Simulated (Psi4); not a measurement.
**InN2H4 (SMILES [NH2][In][NH2]) at UM06-L/def2-SVPD (core potential)**

Aim: the vertical ionisation energy of InN2H4 at UM06-L/def2-SVPD (core potential), from 2 runs. 

The calculation is run with Psi4 1.11.

**1. The structure to begin with**

InN2H4: 7 atoms, total charge 0, spin state doublet. As SMILES, `[NH2][In][NH2]`. The shape comes from GFN2-xTB, which is rough for such elements, and wasn't checked as a minimum. This is one conformer, not always the lowest.

Bond lengths: N1–In2 2.185 Å, In2–N3 2.185 Å, N1–H4 1.017 Å, N1–H5 1.018 Å, N3–H6 1.017 Å, N3–H7 1.017 Å. Angles: N1–In2–N3 105.4°, In2–N1–H4 115.9°, In2–N1–H5 106.6°, In2–N3–H6 115.8°, In2–N3–H7 106.7°, H4–N1–H5 105.6°, H6–N3–H7 105.5°.

**2. The energy at UM06-L/def2-SVPD (core potential)**

Contents of input.in:

```
memory 1600 mb

molecule {
  0 2
  N     -1.589070     0.545230    -0.462220
  In    -0.360410    -0.437980     1.053550
  N      1.666770    -0.453800     0.238780
  H     -2.594820     0.480500    -0.328850
  H     -1.399520     0.071270    -1.342680
  H      2.404170    -0.704450     0.892740
  H      1.872890     0.499240    -0.051330
  symmetry c1
  no_reorient
  no_com
}

set {
  reference            uks
  puream               true
  e_convergence        1e-09
  d_convergence        1e-08
  scf_type             pk
  dft_radial_points    99
  dft_spherical_points 590
  maxiter              200
}

energy("m06-l/def2-SVPD")
```

The run is started by

```console
$ psi4 -n 1 input.in input.out
```

input.out:

```text
[...]
    !!!  WARNING: ECP capability is in beta. Please check occupations closely.  !!!
[...]
  Running in c1 symmetry.
[...]
  Nuclear repulsion =  114.515836907172485
[...]
  Multiplicity = 2
[...]
  Nalpha       = 20
  Nbeta        = 19
[...]
    Number of basis functions: 104
[...]
   @UKS iter   1:  -301.39947512872766   -6.83790e-01   1.15105e-02 DIIS/ADIIS
[...]
   @UKS iter  15:  -302.07884855572257   -3.41061e-12   7.24378e-09 DIIS
[...]
   @S^2 Observed:                7.566178761E-01
[...]
    Orbital Energies [Eh]
    ---------------------
    Alpha Occupied:
       1A    -14.161521     2A    -14.161376     3A     -4.572032
       4A     -2.992969     5A     -2.986507     6A     -2.983561
       7A     -0.784294     8A     -0.784129     9A     -0.698511
      10A     -0.697705    11A     -0.695873    12A     -0.690509
      13A     -0.685828    14A     -0.419273    15A     -0.414681
      16A     -0.365418    17A     -0.299610    18A     -0.242010
      19A     -0.234788    20A     -0.175430
    Alpha Virtual:
      21A     -0.052870    22A      0.005917    23A      0.015581
      24A      0.032383    25A      0.072973    26A      0.074217
[...]
  @UKS Final Energy:  -302.07884855572257
   => Energetics <=
    Nuclear Repulsion Energy =            114.5158369071724849
    One-Electron Energy =                -714.6011024405331682
    Two-Electron Energy =                 330.1433031977686596
    DFT Exchange-Correlation Energy =     -32.1368862201305419
    Empirical Dispersion Energy =           0.0000000000000000
    VV10 Nonlocal Energy =                  0.0000000000000000
    Total Energy =                       -302.0788485557225727
[...]
 Multipole Moments:
 ------------------------------------------------------------------------------------
     Multipole            Electronic (a.u.)      Nuclear  (a.u.)        Total (a.u.)
 ------------------------------------------------------------------------------------
 L = 1.  Multiply by 2.5417464519 to convert [e a0] to [Debye]
 Dipole X            :         12.6005512          -12.7405146           -0.1399634
 Dipole Y            :         15.3532541          -15.5165601           -0.1633060
 Dipole Z            :        -36.8857294           37.2849579            0.3992285
 Magnitude           :                                                    0.4534776
[...]
```

Run time: 53 s. Hardware: 1 thread of Intel Xeon 6975P-C (Granite Rapids), shared host; peak memory 0.7 GiB.

**3. The singlet cation: energy and forces at M06-L/def2-SVPD (core potential)**

Contents of job.json:

```json
{
 "schema_name": "qcschema_input",
 "schema_version": 1,
 "molecule": {
  "schema_name": "qcschema_molecule",
  "schema_version": 2,
  "symbols": ["N", "In", "N", "H", "H", "H", "H"],
  "geometry": [-3.00290709, 1.03033537, -0.87346921, -0.68107619, -0.82766225, 1.99092096, 3.14973881, -0.85755772, 0.4512288, -4.90349914, 0.9080134, -0.62143644, -2.64470951, 0.13468078, -2.53729747, 4.54322286, -1.33121757, 1.6870341, 3.53924916, 0.94342687, -0.09699964],
  "molecular_charge": 1,
  "molecular_multiplicity": 1,
  "fix_symmetry": "c1",
  "fix_com": true,
  "fix_orientation": true
 },
 "driver": "gradient",
 "model": {
  "method": "m06-l",
  "basis": "def2-SVPD"
 },
 "keywords": {
  "puream": true,
  "e_convergence": 1e-09,
  "d_convergence": 1e-08,
  "scf_type": "pk",
  "dft_radial_points": 99,
  "dft_spherical_points": 590,
  "scf_properties": ["DIPOLE", "MULLIKEN_CHARGES", "WIBERG_LOWDIN_INDICES"]
 }
}
```

The run is started by

```console
$ psi4 --qcschema job.json -n 1 --memory 1600MB
```

stdout, shortened:

```text
[...]
  Running in c1 symmetry.
[...]
  Nuclear repulsion =  114.515836989222777
[...]
  Multiplicity = 1
[...]
  Nalpha       = 19
  Nbeta        = 19
[...]
    Number of basis functions: 104
[...]
   @RKS iter   1:  -301.28926418003272   -5.36148e-01   1.00055e-02 DIIS/ADIIS
[...]
   @RKS iter  13:  -301.79861639704581   -8.35598e-11   9.40607e-09 DIIS
[...]
  @RKS Final Energy:  -301.79861639704581
   => Energetics <=
    Nuclear Repulsion Energy =            114.5158369892227768
    One-Electron Energy =                -705.2812937867547589
    Two-Electron Energy =                 320.8175866655403183
    DFT Exchange-Correlation Energy =     -31.8507462650541129
    Empirical Dispersion Energy =           0.0000000000000000
    VV10 Nonlocal Energy =                  0.0000000000000000
    Total Energy =                       -301.7986163970458051
[...]
 Multipole Moments:
 ------------------------------------------------------------------------------------
     Multipole            Electronic (a.u.)      Nuclear  (a.u.)        Total (a.u.)
 ------------------------------------------------------------------------------------
 L = 1.  Multiply by 2.5417464519 to convert [e a0] to [Debye]
 Dipole X            :         12.1279224          -12.7405146           -0.6125922
 Dipole Y            :         14.7780655          -15.5165602           -0.7384947
 Dipole Z            :        -35.5034994           37.2849578            1.7814585
 Magnitude           :                                                    2.0234223
[...]
  Mulliken Charges: (a.u.)
   Center  Symbol    Alpha    Beta     Spin     Total
       1     N     3.55182  3.55182  0.00000 -0.10364
       2    IN    10.01393 10.01393  0.00000  0.97213
       3     N     3.55222  3.55222  0.00000 -0.10444
[...]
  -Total Gradient:
     Atom            X                  Y                   Z
    ------   -----------------  -----------------  -----------------
       1       -0.011732141217     0.007616675299    -0.024678940203
       2       -0.011771869254    -0.014373383510     0.034387412173
       3        0.024045322447     0.008271928439    -0.012611544120
       4        0.006806066008    -0.002077951262    -0.000644017631
       5       -0.000227611627     0.006337090803     0.006589755839
       6       -0.005475045503     0.003394440044    -0.002447965881
       7       -0.001784608492    -0.009341757439    -0.000180409701
[...]
```

The result, in JSON:

```text
{
 "driver": "gradient",
 "model": {
  "method": "m06-l",
  "basis": "def2-SVPD"
 },
 "success": true,
 "return_result": [-0.011732141216746816, 0.007616675298718373, -0.0246789402033068, -0.011771869254399832, -0.014373383510310575, 0.034387412172951826, 0.024045322447439732, 0.008271928439288534, -0.012611544119774845, 0.006806066007988054, -0.0020779512622425104, -0.0006440176308684931, -0.0002276116267819206, 0.006337090803278531, 0.00658975583871102, -0.005475045503146259, 0.0033944400443817746, -0.002447965881169578, -0.0017846084921304683, -0.009341757438534048, -0.00018040970125288158],
 "properties": {
  "calcinfo_nbasis": 104,
  "calcinfo_nmo": 104,
  "calcinfo_nalpha": 19,
  "calcinfo_nbeta": 19,
  "calcinfo_natom": 7,
  "nuclear_repulsion_energy": 114.51583698922278,
  "return_energy": -301.7986163970458,
  "return_gradient": [-0.011732141216746816, 0.007616675298718373, -0.0246789402033068, -0.011771869254399832, -0.014373383510310575, 0.034387412172951826, 0.024045322447439732, 0.008271928439288534, -0.012611544119774845, 0.006806066007988054, -0.0020779512622425104, -0.0006440176308684931, -0.0002276116267819206, 0.006337090803278531, 0.00658975583871102, -0.005475045503146259, 0.0033944400443817746, -0.002447965881169578, -0.0017846084921304683, -0.009341757438534048, -0.00018040970125288158],
  "scf_one_electron_energy": -705.2812937867548,
  "scf_two_electron_energy": 320.8175866655403,
  "scf_xc_energy": -31.850746265054113,
  "scf_dipole_moment": [-0.6125921793464073, -0.7384947068888597, 1.7814584865469527],
  "scf_total_energy": -301.7986163970458,
  "scf_total_gradient": [-0.011732141216746816, 0.007616675298718373, -0.0246789402033068, -0.011771869254399832, -0.014373383510310575, 0.034387412172951826, 0.024045322447439732, 0.008271928439288534, -0.012611544119774845, 0.006806066007988054, -0.0020779512622425104, -0.0006440176308684931, -0.0002276116267819206, 0.006337090803278531, 0.00658975583871102, -0.005475045503146259, 0.0033944400443817746, -0.002447965881169578, -0.0017846084921304683, -0.009341757438534048, -0.00018040970125288158],
  "scf_iterations": 13
 }
}
```

Wall time 39 s (1 thread of Intel Xeon 6975P-C (Granite Rapids), shared host); peak memory 0.7 GiB.

**4. Results**

At UM06-L/def2-SVPD (core potential):

| quantity | value |
| --- | --- |
| doublet InN2H4: total energy | -302.07885 Eh |
| doublet InN2H4: dipole moment | 1.15 D |
| doublet InN2H4: HOMO energy (highest over α and β) | -4.77 eV |
| doublet InN2H4: LUMO energy (lowest over α and β) | -3.98 eV |
| doublet InN2H4: ⟨S²⟩ | 0.757 |
| singlet cation: total energy | -301.79862 Eh |
| singlet cation: HOMO energy | -12.01 eV |
| singlet cation: LUMO energy | -10.50 eV |
| singlet cation: HOMO–LUMO gap | 1.51 eV |
| singlet cation: largest force on an atom | 2.010 eV/Å |
| vertical ionisation energy (to the singlet cation) | 7.626 eV |

In words: The vertical ionisation energy comes to 7.63 eV (176 kcal/mol). Only the singlet of the ionised species was computed; a triplet could lie lower.
